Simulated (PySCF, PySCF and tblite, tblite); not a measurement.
# C₅H₂N₂O₂: a path driven as rotation about a bond, and NMR exchange

Aim: the barrier and rate of rotation about a bond in C₅H₂N₂O₂ (`N#Cc1ocnc1C=O`), and what it does to NMR lines.

Programs: PySCF 2.14.0 with density-fitted response routines of our own, and tblite 0.8.0. All values are computed, except where a source is named. Atoms count from 0 throughout.

### Step 1. The molecule as given

11 atoms, charge 0, multiplicity 1; geometry from: force field or distance geometry start.

Bonds of the start (Å): C1–C2 1.42, C2–C6 1.36, C2–O3 1.38, C4–H9 1.08, C4–N5 1.31, C6–C7 1.45, C7–H10 1.10, C7–O8 1.22, N0–C1 1.16, N5–C6 1.39, O3–C4 1.37.

### Step 2. GFN2-xTB relaxation, start minimum

Job settings and geometry (Å):

```
{"job": {"xc": "GFN2-xTB", "basis": "xTB", "kind": "relax"}, "charge": 0, "multiplicity": 1}
N      0.412200     3.061700    -0.882000
C      0.079200     1.994900    -0.588100
C     -0.334500     0.687700    -0.210000
O     -1.688900     0.449900    -0.190300
C     -1.768200    -0.865200     0.203200
N     -0.616400    -1.456300     0.400500
C      0.317000    -0.458100     0.138200
C      1.748300    -0.657600     0.248000
O      2.576100     0.207900     0.016000
H     -2.764700    -1.283500     0.291900
H      2.045200    -1.678800     0.546600
```

Started as:

```console
$ OMP_NUM_THREADS=1 python ens_run.py task.json out
```

One launch serves the whole session.

Standard output:

```text
step      E/eV     max force
  0    -697.18122    2.015
  1    -697.24026    3.413
  2    -697.26343    2.726
  3    -697.29481    1.218
  4    -697.30854    0.414
  5    -697.31135    0.169
  6    -697.31303    0.114
  7    -697.31472    0.087
  8    -697.31516    0.085
  9    -697.31633    0.121
 10    -697.31785    0.159
 11    -697.31908    0.109
 12    -697.31967    0.058
 13    -697.32001    0.049
 14    -697.32025    0.053
 15    -697.32040    0.039
 16    -697.32047    0.016
 17    -697.32050    0.020
 18    -697.32052    0.019
 19    -697.32053    0.009
 20    -697.32053    0.003
 21    -697.32053    0.004
 22    -697.32053    0.003
 23    -697.32053    0.001
```

The energy fell by 0.139 eV, and the atoms moved 0.04 Å (root mean square).

### Step 3. Relaxed scan, rotation

Job settings and geometry (Å):

```
{"job": {"xc": "GFN2-xTB", "basis": "xTB", "coordinate": [["t", [5, 6, 7, 8], 0.25], ["t", [5, 6, 7, 10], 0.25], ["t", [2, 6, 7, 8], 0.25], ["t", [2, 6, 7, 10], 0.25]], "kind": "drive"}, "charge": 0, "multiplicity": 1}
N      0.450796     3.034787    -0.876068
C      0.074099     1.993898    -0.583262
C     -0.384871     0.716507    -0.223624
O     -1.700265     0.423949    -0.177567
C     -1.757927    -0.857764     0.195554
N     -0.608968    -1.408364     0.391048
C      0.310712    -0.432340     0.133297
C      1.752078    -0.649692     0.240477
O      2.585160     0.187655     0.022736
H     -2.715922    -1.325997     0.303965
H      2.000531    -1.679968     0.547481
```

Standard output:

```text
point  coordinate     E/eV
  0    -75.200     -697.30583
  1    -60.300     -697.26526
  2    -45.500     -697.20722
  3    -30.400     -697.14473
  4    -15.300     -697.09292
  5     -0.000     -697.06428
  6     15.200     -697.06438
  7     30.400     -697.08978
  8     45.500     -697.12960
  9     60.400     -697.17042
 10     75.300     -697.20022
 11     90.100     -697.21092
```

The highest point is number 5, 5.6 kcal/mol above the first.

### Step 4. Nudged elastic band, leg 1

Changed since step 3:

```diff
@@ -1,2 +1,2 @@
-{"job": {"xc": "GFN2-xTB", "basis": "xTB", "coordinate": [["t", [5, 6, 7, 8], 0.25], ["t", [5, 6, 7, 10], 0.25], ["t", [2, 6, 7, 8], 0.25], ["t", [2, 6, 7, 10], 0.25]], "kind": "drive"}, "charge": 0, "multiplicity": 1}
+{"job": {"xc": "GFN2-xTB", "basis": "xTB", "kind": "neb"}, "charge": 0, "multiplicity": 1}
 N      0.450796     3.034787    -0.876068
```

Standard output:

```text
image   E - E0 / eV
  0       0.0000
  1       0.0519
  2       0.1703
  3       0.2571
  4       0.2301
  5       0.1478
  6       0.1096
```

The highest point is number 3, 5.9 kcal/mol above the first.

### Step 5. Saddle search, leg 1

Job settings and geometry (Å):

```
{"job": {"xc": "GFN2-xTB", "basis": "xTB", "kind": "saddle"}, "charge": 0, "multiplicity": 1}
N      0.477099     2.876486    -1.253398
C      0.068585     1.898238    -0.819038
C     -0.395485     0.685525    -0.287778
O     -1.719657     0.402778    -0.193682
C     -1.772177    -0.816394     0.327979
N     -0.616077    -1.342856     0.578539
C      0.296237    -0.407671     0.197959
C      1.762728    -0.614748     0.302417
O      2.427594    -0.333453     1.251725
H     -2.721554    -1.279963     0.508710
H      2.192708    -1.067941    -0.613431
```

Standard output:

```text
step      E/eV     max force
  0    -697.06341   0.0452
  1    -697.05993   0.3160
  2    -697.06208   0.0786
  3    -697.06101   0.0935
  4    -697.06071   0.0862
  5    -697.06080   0.0064
  6    -697.06079   0.0000
lowest wavenumbers (cm-1): -120.9 106.4 138.1 168.2 241.9 422.3
```

Point group C1; 1 imaginary mode, 121i cm⁻¹, carried by O8, H10, C7. Steps downhill from it reached both ends.

### Step 6. Shieldings, start: PBE0/pcSseg-1

Job settings and geometry (Å):

```
{"job": {"kind": "nmr", "xc": "PBE0", "basis": "pcSseg-1", "pop": false}, "charge": 0, "multiplicity": 1}
N      0.450796     3.034787    -0.876068
C      0.074099     1.993898    -0.583262
C     -0.384871     0.716507    -0.223624
O     -1.700265     0.423949    -0.177567
C     -1.757927    -0.857764     0.195554
N     -0.608968    -1.408364     0.391048
C      0.310712    -0.432340     0.133297
C      1.752078    -0.649692     0.240477
O      2.585160     0.187655     0.022736
H     -2.715922    -1.325997     0.303965
H      2.000531    -1.679968     0.547481
```

Standard output:

```text
coarse grid: 10968 points
cycle   1  E = -450.8114788200  dE =  2.099e+00  |g| = 9.510e-01  |ddm| = 3.582e+00
cycle   2  E = -450.0856559385  dE =  7.258e-01  |g| = 2.082e+00  |ddm| = 3.428e+00
cycle   3  E = -450.9976520098  dE = -9.120e-01  |g| = 2.044e-01  |ddm| = 2.671e+00
cycle   4  E = -451.0022016094  dE = -4.550e-03  |g| = 1.371e-01  |ddm| = 2.230e-01
cycle   5  E = -451.0058477465  dE = -3.646e-03  |g| = 4.128e-02  |ddm| = 1.224e-01
cycle   6  E = -451.0061519681  dE = -3.042e-04  |g| = 1.196e-02  |ddm| = 3.798e-02
cycle   7  E = -451.0061784620  dE = -2.649e-05  |g| = 3.750e-03  |ddm| = 9.679e-03
cycle   8  E = -451.0061809064  dE = -2.444e-06  |g| = 1.623e-03  |ddm| = 4.337e-03
final grid: 111184 points
cycle   9  E = -451.0780178445  dE = -1.143e-05  |g| = 1.296e-02  |ddm| = 2.929e-02
cycle  10  E = -451.0779318298  dE =  8.601e-05  |g| = 2.527e-02  |ddm| = 2.878e-02
cycle  11  E = -451.0780469449  dE = -1.151e-04  |g| = 2.322e-03  |ddm| = 2.124e-02
cycle  12  E = -451.0780480769  dE = -1.132e-06  |g| = 4.769e-04  |ddm| = 2.207e-03
cycle  13  E = -451.0780481211  dE = -4.423e-08  |g| = 1.557e-04  |ddm| = 4.723e-04
cycle  14  E = -451.0780481242  dE = -3.099e-09  |g| = 1.088e-04  |ddm| = 1.900e-04
cycle  15  E = -451.0780481266  dE = -2.360e-09  |g| = 2.063e-05  |ddm| = 8.888e-05
cycle  16  E = -451.0780481266  dE = -7.526e-11  |g| = 1.148e-05  |ddm| = 2.625e-05
converged SCF energy = -451.0780481266

GIAO shielding tensors (ppm)
atom      isotropic    diamagn.    paramagn.     s11        s22        s33       span
  0 N      -83.886     340.539    -424.425   -254.229   -201.228    203.799    458.028
  1 C       73.174     258.877    -185.703    -37.946    -35.240    292.708    330.654
  2 C       54.721     256.285    -201.564    -18.489     62.992    119.661    138.150
  3 O        3.124     396.889    -393.765   -126.828    -67.782    203.981    330.809
  4 C       30.398     252.531    -222.133    -40.738     44.121     87.810    128.548
  5 N      -38.600     329.775    -368.375   -252.517    -90.323    227.041    479.558
  6 C       32.878     263.282    -230.404    -45.683     30.239    114.078    159.761
  7 C       -3.239     241.643    -244.882    -96.503     -4.347     91.134    187.637
  8 O     -373.366     399.030    -772.396  -1062.029   -460.029    401.960   1463.989
  9 H       23.898      28.336      -4.438     19.969     24.755     26.970      7.001
 10 H       21.359      26.222      -4.862     18.831     21.671     23.576      4.744
```

Wall time 16 s (1 thread of INTEL XEON PLATINUM 8581C at 2.30GHz, shared host); peak memory 0.74 GiB.

Key values: HOMO -8.30 eV, LUMO -3.02 eV; dipole 4.96 D.

### Step 7. Shieldings, saddle of leg 1: PBE0/pcSseg-1

Job settings and geometry (Å):

```
{"job": {"kind": "nmr", "xc": "PBE0", "basis": "pcSseg-1", "pop": false}, "charge": 0, "multiplicity": 1}
N      0.478425     2.862830    -1.276558
C      0.067260     1.888810    -0.835631
C     -0.397912     0.678494    -0.300817
O     -1.721273     0.399162    -0.196304
C     -1.772980    -0.813547     0.340801
N     -0.616581    -1.338592     0.592299
C      0.295674    -0.409626     0.195162
C      1.763883    -0.612112     0.304458
O      2.405931    -0.424812     1.292053
H     -2.725084    -1.268836     0.527096
H      2.222657    -0.961771    -0.642561
```

Standard output:

```text
coarse grid: 10968 points
cycle   1  E = -450.8083598001  dE =  2.094e+00  |g| = 9.370e-01  |ddm| = 3.557e+00
cycle   2  E = -450.0857736327  dE =  7.226e-01  |g| = 2.098e+00  |ddm| = 2.913e+00
cycle   3  E = -450.9858844543  dE = -9.001e-01  |g| = 1.858e-01  |ddm| = 2.230e+00
cycle   4  E = -450.9896117202  dE = -3.727e-03  |g| = 1.284e-01  |ddm| = 1.998e-01
cycle   5  E = -450.9928423941  dE = -3.231e-03  |g| = 3.345e-02  |ddm| = 1.087e-01
cycle   6  E = -450.9930281853  dE = -1.858e-04  |g| = 1.306e-02  |ddm| = 3.223e-02
cycle   7  E = -450.9930615726  dE = -3.339e-05  |g| = 3.378e-03  |ddm| = 1.082e-02
cycle   8  E = -450.9930634102  dE = -1.838e-06  |g| = 1.560e-03  |ddm| = 3.263e-03
final grid: 111184 points
cycle   9  E = -451.0643655469  dE = -1.230e-05  |g| = 1.267e-02  |ddm| = 2.743e-02
cycle  10  E = -451.0642815775  dE =  8.397e-05  |g| = 2.486e-02  |ddm| = 2.430e-02
cycle  11  E = -451.0643931078  dE = -1.115e-04  |g| = 2.245e-03  |ddm| = 1.767e-02
cycle  12  E = -451.0643941967  dE = -1.089e-06  |g| = 4.560e-04  |ddm| = 1.954e-03
cycle  13  E = -451.0643942375  dE = -4.076e-08  |g| = 1.439e-04  |ddm| = 4.472e-04
cycle  14  E = -451.0643942399  dE = -2.426e-09  |g| = 1.070e-04  |ddm| = 1.820e-04
cycle  15  E = -451.0643942422  dE = -2.311e-09  |g| = 1.868e-05  |ddm| = 8.902e-05
cycle  16  E = -451.0643942423  dE = -6.082e-11  |g| = 1.039e-05  |ddm| = 2.216e-05
converged SCF energy = -451.0643942423

GIAO shielding tensors (ppm)
atom      isotropic    diamagn.    paramagn.     s11        s22        s33       span
  0 N      -78.292     340.522    -418.815   -258.673   -177.663    201.460    460.133
  1 C       73.521     258.898    -185.377    -37.171    -35.141    292.875    330.047
  2 C       59.273     257.161    -197.888    -12.501     70.980    119.340    131.841
  3 O        8.595     396.796    -388.201   -135.271    -41.541    202.598    337.869
  4 C       30.341     252.633    -222.292    -38.801     38.946     90.879    129.680
  5 N      -38.007     327.833    -365.840   -245.643    -86.845    218.468    464.111
  6 C       27.938     263.121    -235.183    -63.447     26.528    120.733    184.179
  7 C       -9.329     242.893    -252.222   -103.225    -22.172     97.409    200.634
  8 O     -450.100     395.425    -845.525  -1225.456   -510.958    386.114   1611.570
  9 H       23.899      28.239      -4.340     20.163     24.541     26.993      6.829
 10 H       20.762      26.399      -5.637     18.468     20.280     23.538      5.070
```

Run time: 20 s. Hardware: 1 thread of INTEL XEON PLATINUM 8581C at 2.30GHz, shared host; peak memory 0.75 GiB.

Key values: HOMO -8.34 eV, LUMO -2.27 eV; dipole 3.86 D.

The fields below are evaluated on a grid from the run's orbitals.

Frontier orbitals at PBE0/pcSseg-1, with the share of their density that lies nearest to each atom:

```
orbital  energy (eV)                                       lies on
   HOMO        -8.34      C2 28 %; C4, C6 about 18 % each; N0 18 %
   LUMO        -2.27  C2, C4, C6 about 15 % each; N0 13 %; O3 11 %
```

ELF in a plane through or near 9 of the atoms.

Values, 10 rows by 14 columns:
```
0.00 0.00 0.00 0.00 0.00 0.00 0.00 0.00 0.00 0.00 0.00 0.00 0.00 0.00
0.00 0.00 0.00 0.00 0.37 0.66 0.37 0.03 0.00 0.00 0.00 0.00 0.00 0.00
0.00 0.00 0.00 0.12 0.88 0.47 0.71 0.40 0.03 0.00 0.00 0.00 0.00 0.00
0.00 0.00 0.00 0.02 0.38 0.83 0.74 0.65 0.07 0.58 0.21 0.00 0.00 0.00
0.00 0.00 0.00 0.00 0.01 0.08 0.44 0.77 0.78 0.34 0.21 0.00 0.00 0.00
0.00 0.00 0.00 0.04 0.46 0.56 0.52 0.38 0.32 0.53 0.97 0.99 0.30 0.00
0.00 0.00 0.00 0.18 0.48 0.12 0.58 0.65 0.21 0.52 0.50 0.93 0.03 0.00
0.00 0.00 0.00 0.10 0.20 0.29 0.01 0.42 0.86 0.54 0.00 0.00 0.00 0.00
0.00 0.00 0.00 0.00 0.00 0.00 0.00 0.00 0.00 0.00 0.00 0.00 0.00 0.00
0.00 0.00 0.00 0.00 0.00 0.00 0.00 0.00 0.00 0.00 0.00 0.00 0.00 0.00
```
The map spans 11.2 Å across and 11.0 Å up, centred on the molecule. Atoms in the plane (x, y in Å): N0 (-1.3, 2.9), C1 (-0.6, 2.0), C2 (0.2, 0.8), O3 (1.6, 0.9), C4 (1.9, -0.4), N5 (1.0, -1.3), C6 (-0.2, -0.5), C7 (-1.5, -1.1), H9 (3.0, -0.6).

On the surface of density 0.002 e/bohr³ the electrostatic potential runs from -1.36 V near N0 to 2.03 V near H9.

### Step 8. Shieldings, end: PBE0/pcSseg-1

Job settings and geometry (Å):

```
{"job": {"kind": "nmr", "xc": "PBE0", "basis": "pcSseg-1", "pop": false}, "charge": 0, "multiplicity": 1}
N      0.519077     2.653042    -1.628837
C      0.089177     1.745495    -1.077036
C     -0.390905     0.620293    -0.391359
O     -1.708481     0.371271    -0.255952
C     -1.773056    -0.767175     0.443346
N     -0.628015    -1.262394     0.763618
C      0.299033    -0.404441     0.248535
C      1.752337    -0.560950     0.364346
O      2.313448    -1.459096     0.922203
H     -2.734295    -1.176901     0.682082
H      2.298811     0.265128    -0.134253
```

Standard output:

```text
coarse grid: 10968 points
cycle   1  E = -450.7978597287  dE =  2.113e+00  |g| = 9.757e-01  |ddm| = 3.569e+00
cycle   2  E = -448.0480384859  dE =  2.750e+00  |g| = 2.970e+00  |ddm| = 3.298e+00
cycle   3  E = -450.9006772523  dE = -2.853e+00  |g| = 6.368e-01  |ddm| = 2.963e+00
cycle   4  E = -450.9944334052  dE = -9.376e-02  |g| = 1.932e-01  |ddm| = 6.739e-01
cycle   5  E = -450.9975958329  dE = -3.162e-03  |g| = 1.577e-01  |ddm| = 2.689e-01
cycle   6  E = -451.0027762074  dE = -5.180e-03  |g| = 4.188e-02  |ddm| = 1.476e-01
cycle   7  E = -451.0031079337  dE = -3.317e-04  |g| = 1.463e-02  |ddm| = 3.908e-02
cycle   8  E = -451.0031451990  dE = -3.727e-05  |g| = 5.801e-03  |ddm| = 1.251e-02
cycle   9  E = -451.0031509392  dE = -5.740e-06  |g| = 2.331e-03  |ddm| = 6.966e-03
final grid: 111184 points
cycle  10  E = -451.0748081840  dE = -1.580e-05  |g| = 1.160e-02  |ddm| = 2.908e-02
cycle  11  E = -451.0747484070  dE =  5.978e-05  |g| = 2.149e-02  |ddm| = 2.450e-02
cycle  12  E = -451.0748312411  dE = -8.283e-05  |g| = 2.541e-03  |ddm| = 1.806e-02
cycle  13  E = -451.0748324757  dE = -1.235e-06  |g| = 5.669e-04  |ddm| = 2.134e-03
cycle  14  E = -451.0748325292  dE = -5.353e-08  |g| = 2.504e-04  |ddm| = 5.611e-04
cycle  15  E = -451.0748325416  dE = -1.240e-08  |g| = 8.822e-05  |ddm| = 2.489e-04
cycle  16  E = -451.0748325432  dE = -1.603e-09  |g| = 1.661e-05  |ddm| = 7.830e-05
cycle  17  E = -451.0748325433  dE = -5.366e-11  |g| = 5.994e-06  |ddm| = 2.198e-05
converged SCF energy = -451.0748325433

GIAO shielding tensors (ppm)
atom      isotropic    diamagn.    paramagn.     s11        s22        s33       span
  0 N      -82.944     340.191    -423.135   -260.323   -190.649    202.141    462.464
  1 C       73.405     258.820    -185.415    -37.222    -35.521    292.957    330.179
  2 C       47.748     257.970    -210.222    -27.397     52.432    118.209    145.606
  3 O        5.692     396.772    -391.080   -139.485    -45.176    201.738    341.222
  4 C       29.893     252.717    -222.824    -41.860     45.653     85.886    127.746
  5 N      -38.523     327.070    -365.593   -268.080    -84.655    237.166    505.246
  6 C       30.425     259.700    -229.275    -52.931     28.909    115.297    168.228
  7 C        3.600     244.062    -240.462    -91.383      3.627     98.556    189.938
  8 O     -387.870     393.752    -781.621  -1133.215   -446.424    416.031   1549.246
  9 H       23.855      28.207      -4.352     19.773     24.842     26.950      7.177
 10 H       21.145      28.121      -6.976     18.247     21.876     23.313      5.066
```

It took 16 s on 1 thread of INTEL XEON PLATINUM 8581C at 2.30GHz, shared host; peak memory 0.75 GiB.

In short: HOMO -8.26 eV, LUMO -3.00 eV; dipole 3.30 D.

### Step 9. Kinetics and line shapes

Job settings and geometry (Å):

```
{"job": {"smiles": "N#Cc1ocnc1C=O", "charge": 0, "mult": 1, "motion": "rotation", "what": "aryl carbonyl or vinyl", "atoms": [6, 7], "drives": [{"terms": [["t", [5, 6, 7, 8], 0.25], ["t", [5, 6, 7, 10], 0.25], ["t", [2, 6, 7, 8], 0.25], ["t", [2, 6, 7, 10], 0.25]], "by": 180, "n": 12}], "study": "path", "level": {"kind": "nmr", "xc": "PBE0", "basis": "pcSseg-1"}, "fields": [60, 600, 800], "first": 1, "seed": 379, "kind": "path"}, "charge": 0, "multiplicity": 1}
N      0.450796     3.034787    -0.876068
C      0.074099     1.993898    -0.583262
C     -0.384871     0.716507    -0.223624
O     -1.700265     0.423949    -0.177567
C     -1.757927    -0.857764     0.195554
N     -0.608968    -1.408364     0.391048
C      0.310712    -0.432340     0.133297
C      1.752078    -0.649692     0.240477
O      2.585160     0.187655     0.022736
H     -2.715922    -1.325997     0.303965
H      2.000531    -1.679968     0.547481
```

Standard output:

```text
stationary points (kcal/mol above the start)
  n  kind          group   xTB      DFT    lowest mode
  0  minimum      Cs       0.00     0.00      93.1
  1  saddle       C1       5.99     8.65    -120.9
  2  minimum      Cs       2.53     2.05      95.4

GFN2-xTB energies: T/K, barrier G, reaction G (kcal/mol), k forward, k back (1/s)
 150.00     5.70     2.41   3.14e+04   1.03e+08
 200.00     5.76     2.40   4.27e+06   1.78e+09
 250.00     5.83     2.38   8.31e+07      1e+10
 298.15     5.92     2.37   5.73e+08   3.11e+10
 350.00     6.02     2.35   2.55e+09   7.47e+10
 400.00     6.12     2.33   7.52e+09   1.41e+11
 500.00     6.36     2.30   3.45e+10   3.48e+11

PBE0/pcSseg-1 + D3(BJ) energies: T/K, barrier G, reaction G (kcal/mol), k forward, k back (1/s)
 150.00     8.35     1.94       4.21   2.81e+03
 200.00     8.41     1.92   5.32e+03   6.72e+05
 250.00     8.49     1.91   3.95e+05   1.83e+07
 298.15     8.57     1.89   6.45e+06   1.57e+08
 350.00     8.67     1.87   5.59e+07   8.27e+08
 400.00     8.78     1.86   2.65e+08   2.74e+09
 500.00     9.02     1.82   2.38e+09   1.49e+10
```

Barriers by level (kcal/mol; entropies in cal/(mol K)). Zero-point and thermal terms come from xTB in every row. ΔG‡ leaves symmetry out; the rate counts equivalent paths (a factor of 2); effective ΔG‡, where given, is the barrier that would give that rate by Eyring's equation alone:

```
                 level   ΔE‡  with zero-point   ΔH‡   ΔS‡  ΔG‡ (298 K)  ΔE of reaction  k at 298 K (1/s)  effective ΔG‡
              GFN2-xTB  5.99             5.61  5.23  -2.3         5.92            2.53           5.7e+08           5.50
PBE0/pcSseg-1 + D3(BJ)  8.65             8.27  7.89  -2.3         8.57            2.05           6.4e+06           8.16
```

Sites that the driver pairs across this motion, and where their lines would merge (no couplings; faster rotations or exchange between molecules can average them sooner):

```
nucleus        sites: shielding (ppm)  proton frequency (MHz)  spread (Hz)  coalescence (K)  lines at 298 K
    17O  O8: -373.4; O8 (end): -387.9                     800         1574        not given               –
    13C      C2: 54.7; C2 (end): 47.7                     800         1403        not given               –
    13C       C7: -3.2; C7 (end): 3.6                     800         1376        not given               –
    13C      C6: 32.9; C6 (end): 30.4                     800          494        not given               –
    17O        O3: 3.1; O3 (end): 5.7                     800          279        not given               –
     1H  H10: 21.36; H10 (end): 21.14                     800          171        not given               –
    13C      C4: 30.4; C4 (end): 29.9                     800          102        not given               –
    15N    N0: -83.9; N0 (end): -82.9                     800           76        not given               –
```

A dash: the driver gave no coalescence for this row (it judged the minor form too scarce).

Rows that set an atom against itself at the end compare its shielding in the two forms.

Lines of quadrupolar nuclei are broad, so their coalescence could hardly be seen.

(Continued in part 2 of 2.)

Hardware for the timed runs behind this: one thread of Intel Xeon Platinum 8581C. The machines were shared with other jobs.
